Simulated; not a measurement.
# BH₅MgOSi with the probe Cl-: a probe moved round a molecule

How does the energy of BH₅MgOSi (SMILES [MgH][BH]O[SiH3]) with the probe Cl- change over two coordinates at once? A grid of runs gives the map.

The runs use an electronic-structure code; RHF/def2-SVPD.

## (1) The system as given

SMILES `[MgH][BH]O[SiH3]`, 9 atoms, charge 0, spin multiplicity 1.

Atoms are counted from 1 here; the program's logs count them from 0.

Bond lengths: Mg1–B2 2.322 Å, Mg1–H5 1.730 Å, B2–O3 1.372 Å, B2–H6 1.237 Å, O3–Si4 1.713 Å, Si4–H7 1.502 Å, Si4–H8 1.499 Å, Si4–H9 1.499 Å. Angles: B2–Mg1–H5 179.9°, Mg1–B2–O3 118.3°, Mg1–B2–H6 125.9°, O3–B2–H6 115.7°, B2–O3–Si4 130.4°, O3–Si4–H7 110.0°, O3–Si4–H8 107.4°, O3–Si4–H9 107.3°, H7–Si4–H8 111.0°, H7–Si4–H9 111.1°, H8–Si4–H9 109.9°.

As a file:

```tsv
atom	x (Å)	y (Å)	z (Å)
Mg1	-1.52667	2.56738	-0.60491
B2	-0.28729	0.86581	0.37413
O3	-0.01317	-0.25233	-0.37238
Si4	0.85381	-1.67332	0.03290
H5	-2.44951	3.83722	-1.33313
H6	0.16152	0.86544	1.52668
H7	1.39194	-1.56675	1.43090
H8	-0.09535	-2.82704	-0.09112
H9	1.96472	-1.81639	-0.96308
```

This geometry comes from a loose relaxation at PBE in a small basis, which is not shown.

## (2) Relaxing the molecule

File input.yaml:

```yaml
crystal:
  periodic: [false, false, false]
  atoms:
    - { symbol: Mg, position_ang: [-1.526668, 2.567379, -0.604906] }
    - { symbol: B, position_ang: [-0.287294, 0.865812, 0.374132] }
    - { symbol: O, position_ang: [-0.013168, -0.252335, -0.37238] }
    - { symbol: Si, position_ang: [0.853811, -1.673324, 0.032904] }
    - { symbol: H, position_ang: [-2.449509, 3.837221, -1.333133] }
    - { symbol: H, position_ang: [0.161522, 0.865438, 1.526675] }
    - { symbol: H, position_ang: [1.391937, -1.566749, 1.430897] }
    - { symbol: H, position_ang: [-0.095352, -2.827044, -0.091123] }
    - { symbol: H, position_ang: [1.964721, -1.816389, -0.963085] }
basis:
  gaussian: { orbitals: def2-SVPD }
hamiltonian:
  xc: hf
output:
  forces: true
relax:
  f_tol: 0.003
  max_steps: 120
```

On the command line:

```sh
$ dft run input.yaml --threads 1 --pin off --max-ram 2560MiB --backend cpu --events-out ev --progress --plain --runs-dir out
```

What it wrote, cut to the lines that bear on the results:

```text
Warning: RAYON_NUM_THREADS=1 ignored (pool sized by the plan → 1); use --threads N
[...]
Functional definition: HF
[...]
1291 factors; integrals over basis functions are off by at most 3.9e-4 eV
[...]
mean field -16076.14767867 eV, -590.7875303868 hartree, gradient 4.4e-5 eV, S^2 0.000000; 0 other end points of the search recorded, 0 dependent functions left out
[...]
reference -16076.14767867 eV, -590.7875303868 hartree; 22, 22 occupied and 106, 106 virtual orbitals, 1291 factors
relax step   1: F+E_penalty+E_count = -16076.14767867 eV  Δ(F+E_penalty+E_count) = +0.000e0 eV  max|allowed force component| = 7.184e-1 eV/Å  Δτ_max = 0.0000 Å  (35 SCF iters, accepted)
[...]
relax step   3: F+E_penalty+E_count = -16076.20168080 eV  Δ(F+E_penalty+E_count) = -1.129e-2 eV  max|allowed force component| = 1.013e-1 eV/Å  Δτ_max = 0.0201 Å  (33 SCF iters, accepted)
[...]
relax step   5: F+E_penalty+E_count = -16076.20463723 eV  Δ(F+E_penalty+E_count) = -1.302e-3 eV  max|allowed force component| = 3.905e-2 eV/Å  Δτ_max = 0.0249 Å  (35 SCF iters, accepted)
[...]
relax step   7: F+E_penalty+E_count = -16076.20526984 eV  Δ(F+E_penalty+E_count) = -1.784e-4 eV  max|allowed force component| = 1.183e-2 eV/Å  Δτ_max = 0.0120 Å  (33 SCF iters, accepted)
[...]
relax step   9: F+E_penalty+E_count = -16076.20528270 eV  Δ(F+E_penalty+E_count) = -2.473e-6 eV  max|allowed force component| = 3.685e-3 eV/Å  Δτ_max = 0.0031 Å  (34 SCF iters, accepted)
[...]
relax step  10: F+E_penalty+E_count = -16076.20528375 eV  Δ(F+E_penalty+E_count) = -1.049e-6 eV  max|allowed force component| = 3.964e-3 eV/Å  Δτ_max = 0.0031 Å  (33 SCF iters, accepted)
[...]
relax step  11: F+E_penalty+E_count = -16076.20528532 eV  Δ(F+E_penalty+E_count) = -1.566e-6 eV  max|allowed force component| = 2.526e-3 eV/Å  Δτ_max = 0.0041 Å  (34 SCF iters, accepted)
1291 factors; integrals over basis functions are off by at most 3.5e-4 eV
[...]
mean field -16076.20528532 eV, -590.7896473922 hartree, gradient 5.6e-5 eV, S^2 0.000000; 1 other end points of the search recorded, 0 dependent functions left out
[...]
reference -16076.20528532 eV, -590.7896473922 hartree; 22, 22 occupied and 106, 106 virtual orbitals, 1291 factors
Total energy: -16076.20528532 eV, -590.7896473922 hartree
Atom 0 at    -1.536470     2.572155    -0.620833 Å, force     0.000399    -0.000699     0.000603 eV/Å
Atom 1 at    -0.277576     0.871466     0.388340 Å, force     0.000832     0.000260    -0.002526 eV/Å
Atom 2 at     0.014202    -0.266843    -0.297651 Å, force    -0.001635     0.000518     0.001025 eV/Å
Atom 3 at     0.846401    -1.672681     0.027220 Å, force     0.001171     0.000411     0.000250 eV/Å
Atom 4 at    -2.458813     3.825171    -1.352094 Å, force    -0.000250     0.000379    -0.000076 eV/Å
Atom 5 at     0.159005     0.920690     1.526768 Å, force     0.000110    -0.000889     0.000820 eV/Å
Atom 6 at     1.396652    -1.635511     1.400462 Å, force    -0.001285    -0.000295    -0.001544 eV/Å
Atom 7 at    -0.085839    -2.810980    -0.116196 Å, force     0.000973     0.000578     0.000733 eV/Å
Atom 8 at     1.942438    -1.803457    -0.956035 Å, force    -0.000315    -0.000264     0.000715 eV/Å
Dipole moment:     0.164030    -0.229512     0.122643 e Å
```

It took 40 s on 1 thread of Intel Xeon Platinum 8488C (Sapphire Rapids), shared host; peak memory 0.28 GiB.

Step by step:

```tsv
step	energy from step 1 (eV)	largest force component (eV/Å)
1	0.0000	0.7184
2	-0.0427	0.5058
3	-0.0540	0.1013
4	-0.0557	0.0652
5	-0.0570	0.0391
6	-0.0574	0.0759
7	-0.0576	0.0118
8	-0.0576	0.0028
9	-0.0576	0.0037
10	-0.0576	0.0040
11	-0.0576	0.0025
```

Distances of close pairs at the start and the end, largest changes first:

```tsv
bond	before (Å)	after (Å)	change (Å)
O3–Si4	1.713	1.666	-0.048
Mg1–B2	2.322	2.344	+0.023
Si4–H7	1.502	1.480	-0.022
Si4–H8	1.499	1.478	-0.021
Si4–H9	1.499	1.478	-0.021
B2–H6	1.237	1.220	-0.017
B2–O3	1.372	1.361	-0.011
Mg1–H5	1.730	1.719	-0.011
```

## (3) The part Cl− alone, at the geometry typed

File input.yaml:

```yaml
crystal:
  periodic: [false, false, false]
  atoms:
    - { symbol: Cl, position_ang: [0.0, 0.0, 0.0] }
total_charge: -1
basis:
  gaussian: { orbitals: def2-SVPD }
hamiltonian:
  xc: hf
```

On the command line:

```sh
$ dft run input.yaml --threads 1 --pin off --max-ram 2560MiB --backend cpu --events-out ev --progress --plain --runs-dir out
```

What it wrote:

```text
Warning: RAYON_NUM_THREADS=1 ignored (pool sized by the plan → 1); use --threads N
Engine: dft, x86_64-unknown-linux-gnu
[... 1 set-up line as earlier in the session ...]
  exchange = exact_x
  correlation = 0
148 factors; integrals over basis functions are off by at most 1.5e-4 eV
mean field evaluation 1: about -12501.1619 eV, gradient 1.1e1 eV
mean field evaluation 2: about -12501.1780 eV, gradient 1.1e1 eV
mean field evaluation 4: about -12501.4301 eV, gradient 1.7e-1 eV
mean field evaluation 8: about -12501.4314 eV, gradient 7.9e-4 eV
mean field -12501.43135798 eV, -459.4191286311 hartree, gradient 2.3e-5 eV, S^2 0.000000; 0 other end points of the search recorded, 0 dependent functions left out
reference -12501.43135798 eV, -459.4191286311 hartree; 9, 9 occupied and 18, 18 virtual orbitals, 148 factors
Total energy: -12501.43135798 eV, -459.4191286311 hartree
```

It took 0.23 s on 1 thread of Intel Xeon Platinum 8488C (Sapphire Rapids), shared host; peak memory 0.064 GiB.

## (4) The grid

The probe is moved over a plane parallel to the molecule's main plane, 4.30 Å above it (x and y are the axes of that plane, centred on the molecule).

- x of the probe's Cl atom: 13 values from −5.34 to 5.34 Å
- y of the probe's Cl atom: 7 values from −2.67 to 2.67 Å

Nothing else is relaxed (molecule and probe rigid). Energies count from molecule and probe far apart, each relaxed in its own basis (no counterpoise correction). Points are written as (first, second).

The probe Cl- moves over a plane: parallel to the molecule's main plane, 4.30 Å above it. The molecule is turned into the frame of its main axes, as the inputs below show.

Below, 3 of the grid's runs; all are launched alike.

## (5) Grid point (1.78 Å, 0.00 Å)

File input.yaml:

```yaml
crystal:
  periodic: [false, false, false]
  atoms:
    - { symbol: Mg, position_ang: [2.587376, -0.242258, -0.000351] }
    - { symbol: B, position_ang: [0.397482, 0.594372, 0.000123] }
    - { symbol: O, position_ang: [-0.663579, -0.257459, 0.000839] }
    - { symbol: Si, position_ang: [-2.321279, -0.094654, -0.00061] }
    - { symbol: H, position_ang: [4.197078, -0.845889, -0.00053] }
    - { symbol: H, position_ang: [0.113502, 1.781131, 0.000279] }
    - { symbol: H, position_ang: [-2.69449, 1.33732, 0.010112] }
    - { symbol: H, position_ang: [-2.85379, -0.749659, -1.214186] }
    - { symbol: H, position_ang: [-2.856944, -0.76842, 1.201177] }
    - { symbol: Cl, position_ang: [1.78, 0.0, 4.3] }
total_charge: -1
basis:
  gaussian: { orbitals: def2-SVPD }
hamiltonian:
  xc: hf
output:
  forces: true
```

On the command line:

```sh
$ dft run input.yaml --threads 1 --pin off --max-ram 2560MiB --backend cpu --events-out ev --progress --plain --runs-dir out
```

What it wrote, cut to the lines that bear on the results:

```text
Warning: RAYON_NUM_THREADS=1 ignored (pool sized by the plan → 1); use --threads N
[...]
[... 1 set-up line as earlier in the session ...]
[...]
1445 factors; integrals over basis functions are off by at most 1.2e-3 eV
[...]
mean field -28578.00411884 eV, -1050.2222805006 hartree, gradient 3.5e-5 eV, S^2 0.000000; 0 other end points of the search recorded, 0 dependent functions left out
[...]
reference -28578.00411884 eV, -1050.2222805006 hartree; 31, 31 occupied and 124, 124 virtual orbitals, 1445 factors
Total energy: -28578.00411884 eV, -1050.2222805006 hartree
Atom 0 at     2.587376    -0.242258    -0.000351 Å, force    -0.173934     0.064993     0.708395 eV/Å
Atom 1 at     0.397482     0.594372     0.000123 Å, force     0.354144     0.050651    -0.296194 eV/Å
Atom 2 at    -0.663579    -0.257459     0.000839 Å, force    -0.605012    -0.116492    -0.129120 eV/Å
Atom 3 at    -2.321279    -0.094654    -0.000610 Å, force     0.604153    -0.015697     0.344150 eV/Å
Atom 4 at     4.197078    -0.845889    -0.000530 Å, force     0.108591    -0.037732    -0.250858 eV/Å
Atom 5 at     0.113502     1.781131     0.000279 Å, force    -0.066842     0.053814     0.066566 eV/Å
Atom 6 at    -2.694490     1.337320     0.010112 Å, force    -0.082301     0.019526    -0.056809 eV/Å
Atom 7 at    -2.853790    -0.749659    -1.214186 Å, force    -0.068100    -0.014418    -0.081839 eV/Å
Atom 8 at    -2.856944    -0.768420     1.201177 Å, force    -0.094404    -0.005128    -0.057777 eV/Å
Atom 9 at     1.780000     0.000000     4.300000 Å, force     0.023705     0.000483    -0.246515 eV/Å
Dipole moment:    -1.636086     0.054379    -2.700228 e Å
```

It took 4.1 s on 1 thread of Intel Xeon Platinum 8488C (Sapphire Rapids), shared host; peak memory 0.35 GiB.

Energy on the map's scale: −2964 cm⁻¹.

## (6) Point (3.56 Å, −0.89 Å)

input.yaml, as its differences from that of step 5:

```diff
@@ -12,3 +12,3 @@
     - { symbol: H, position_ang: [-2.856944, -0.76842, 1.201177] }
-    - { symbol: Cl, position_ang: [1.78, 0.0, 4.3] }
+    - { symbol: Cl, position_ang: [3.56, -0.89, 4.3] }
 total_charge: -1
```

On the command line:

```sh
$ dft run input.yaml --threads 1 --pin off --max-ram 2560MiB --backend cpu --events-out ev --progress --plain --runs-dir out
```

What it wrote, cut to the lines that bear on the results:

```text
Warning: RAYON_NUM_THREADS=1 ignored (pool sized by the plan → 1); use --threads N
[...]
[... 1 set-up line as earlier in the session ...]
[...]
1445 factors; integrals over basis functions are off by at most 1.2e-3 eV
[...]
mean field -28577.87179621 eV, -1050.2174177333 hartree, gradient 3.3e-5 eV, S^2 0.000000; 0 other end points of the search recorded, 0 dependent functions left out
[...]
reference -28577.87179621 eV, -1050.2174177333 hartree; 31, 31 occupied and 124, 124 virtual orbitals, 1445 factors
Total energy: -28577.87179621 eV, -1050.2174177333 hartree
Atom 0 at     2.587376    -0.242258    -0.000351 Å, force     0.151294    -0.098638     0.724170 eV/Å
Atom 1 at     0.397482     0.594372     0.000123 Å, force     0.429310     0.055754    -0.243222 eV/Å
Atom 2 at    -0.663579    -0.257459     0.000839 Å, force    -0.638652    -0.105902    -0.052549 eV/Å
Atom 3 at    -2.321279    -0.094654    -0.000610 Å, force     0.521781    -0.038324     0.181899 eV/Å
Atom 4 at     4.197078    -0.845889    -0.000530 Å, force     0.006062     0.024414    -0.408295 eV/Å
Atom 5 at     0.113502     1.781131     0.000279 Å, force    -0.131777     0.087792     0.054685 eV/Å
Atom 6 at    -2.694490     1.337320     0.010112 Å, force    -0.071219     0.021168    -0.030911 eV/Å
Atom 7 at    -2.853790    -0.749659    -1.214186 Å, force    -0.064345    -0.006539    -0.048804 eV/Å
Atom 8 at    -2.856944    -0.768420     1.201177 Å, force    -0.078095    -0.000402    -0.026992 eV/Å
Atom 9 at     3.560000    -0.890000     4.300000 Å, force    -0.124359     0.060676    -0.149982 eV/Å
Dipole moment:    -2.806618     0.629983    -2.792333 e Å
```

Wall time 4 s (1 thread of Intel Xeon Platinum 8488C (Sapphire Rapids), shared host); peak memory 0.34 GiB.

That is −1897 cm⁻¹ from the zero.

## (7) Grid point (−5.34 Å, −2.67 Å)

input.yaml, as its differences from that of step 6:

```diff
@@ -12,3 +12,3 @@
     - { symbol: H, position_ang: [-2.856944, -0.76842, 1.201177] }
-    - { symbol: Cl, position_ang: [3.56, -0.89, 4.3] }
+    - { symbol: Cl, position_ang: [-5.34, -2.67, 4.3] }
 total_charge: -1
```

On the command line:

```sh
$ dft run input.yaml --threads 1 --pin off --max-ram 2560MiB --backend cpu --events-out ev --progress --plain --runs-dir out
```

What it wrote, cut to the lines that bear on the results:

```text
Warning: RAYON_NUM_THREADS=1 ignored (pool sized by the plan → 1); use --threads N
[...]
[... 1 set-up line as earlier in the session ...]
[...]
1445 factors; integrals over basis functions are off by at most 1.2e-3 eV
[...]
mean field -28577.70360828 eV, -1050.2112369409 hartree, gradient 1.9e-5 eV, S^2 0.000000; 0 other end points of the search recorded, 0 dependent functions left out
[...]
reference -28577.70360828 eV, -1050.2112369409 hartree; 31, 31 occupied and 124, 124 virtual orbitals, 1445 factors
Total energy: -28577.70360828 eV, -1050.2112369409 hartree
Atom 0 at     2.587376    -0.242258    -0.000351 Å, force    -0.117512    -0.039159     0.051256 eV/Å
Atom 1 at     0.397482     0.594372     0.000123 Å, force    -0.332642    -0.173340    -0.015728 eV/Å
Atom 2 at    -0.663579    -0.257459     0.000839 Å, force     0.640604     0.241788    -0.132654 eV/Å
Atom 3 at    -2.321279    -0.094654    -0.000610 Å, force    -0.508959    -0.252207     0.445900 eV/Å
Atom 4 at     4.197078    -0.845889    -0.000530 Å, force     0.080018    -0.000452    -0.021803 eV/Å
Atom 5 at     0.113502     1.781131     0.000279 Å, force     0.038960     0.029770    -0.001173 eV/Å
Atom 6 at    -2.694490     1.337320     0.010112 Å, force     0.067541     0.067883    -0.095131 eV/Å
Atom 7 at    -2.853790    -0.749659    -1.214186 Å, force     0.061897     0.050600    -0.108688 eV/Å
Atom 8 at    -2.856944    -0.768420     1.201177 Å, force     0.055896     0.060789    -0.101096 eV/Å
Atom 9 at    -5.340000    -2.670000     4.300000 Å, force     0.014197     0.014328    -0.020883 eV/Å
Dipole moment:     3.250369     1.904120    -2.975833 e Å
```

Run time: 3.9 s. Hardware: 1 thread of Intel Xeon Platinum 8488C (Sapphire Rapids), shared host; peak memory 0.33 GiB.

Energy on the map's scale: −540 cm⁻¹.

## (8) The map

91 points were computed. Energies in cm⁻¹, from molecule and probe far apart, each relaxed in its own basis (no counterpoise correction):

```csv
"y of the probe's Cl atom (Å) ↓, x of the probe's Cl atom (Å) →",−5.34,−4.45,−3.56,−2.67,−1.78,−0.89,0.00,0.89,1.78,2.67,3.56,4.45,5.34
2.67,−542,−656,−781,−914,−1048,−1187,−1348,−1530,−1670,−1665,−1452,−1077,−660
1.78,−649,−802,−973,−1160,−1354,−1551,−1786,−2051,−2250,−2220,−1866,−1287,−698
0.89,−724,−897,−1078,−1286,−1531,−1787,−2103,−2479,−2759,−2697,−2174,−1376,−629
0.00,−746,−907,−1040,−1208,−1472,−1776,−2155,−2622,−2964,−2863,−2201,−1261,−441
−0.89,−714,−855,−950,−1066,−1288,−1580,−1959,−2427,−2750,−2599,−1897,−964,−191
−1.78,−639,−767,−866,−962,−1112,−1330,−1637,−2004,−2219,−2027,−1399,−610,31
−2.67,−540,−645,−740,−825,−924,−1070,−1282,−1509,−1599,−1397,−906,−314,173
```

The largest force on an atom (eV/Å) at each point:

```
y of the probe's Cl atom (Å) ↓, x of the probe's Cl atom (Å) →  −5.34  −4.45  −3.56  −2.67  −1.78  −0.89  0.00  0.89  1.78  2.67  3.56  4.45  5.34
                                                          2.67   0.64   0.69   0.72   0.70   0.66   0.61  0.58  0.57  0.61  0.65  0.65  0.61  0.56
                                                          1.78   0.74   0.82   0.86   0.84   0.79   0.72  0.68  0.65  0.66  0.71  0.71  0.66  0.60
                                                          0.89   0.82   0.92   0.98   0.97   0.90   0.82  0.76  0.72  0.68  0.74  0.73  0.69  0.62
                                                          0.00   0.87   0.99   1.06   1.05   0.97   0.86  0.79  0.74  0.73  0.80  0.77  0.67  0.61
                                                         −0.89   0.87   0.99   1.06   1.04   0.96   0.85  0.77  0.72  0.73  0.79  0.75  0.63  0.58
                                                         −1.78   0.81   0.92   0.98   0.96   0.88   0.78  0.70  0.65  0.67  0.71  0.66  0.56  0.53
                                                         −2.67   0.72   0.80   0.84   0.83   0.76   0.68  0.61  0.57  0.57  0.59  0.56  0.48  0.46
```

## (9) What came out

| quantity | value |
| --- | --- |
| lowest point | (1.78 Å, 0.00 Å), −2964 cm⁻¹ |
| highest computed point | (5.34 Å, −2.67 Å), 3137 cm⁻¹ above the lowest |
| largest force on an atom (eV/Å) | 0.46 at (5.34 Å, −2.67 Å) to 1.06 at (−3.56 Å, 0.00 Å); 0.73 at the lowest point |
| time for the whole task | 9.4 min on 1 thread, shared host |

What this shows: The lowest computed point is at (1.78 Å, 0.00 Å), −2964 cm⁻¹ from molecule and probe far apart, each relaxed in its own basis (no counterpoise correction). The grid is coarse, so the lowest point of the scanned range may lie between grid points; coordinates that were held can hide deeper minima. No other kind of well shows on this grid. The highest computed point, (5.34 Å, −2.67 Å), lies 3137 cm⁻¹ above the lowest. Near the minimum the curvatures are about 0.071 and 0.085 eV/Å² along the soft and the stiff direction. No counterpoise correction was made, so wells between separate parts tend to come out somewhat too deep.
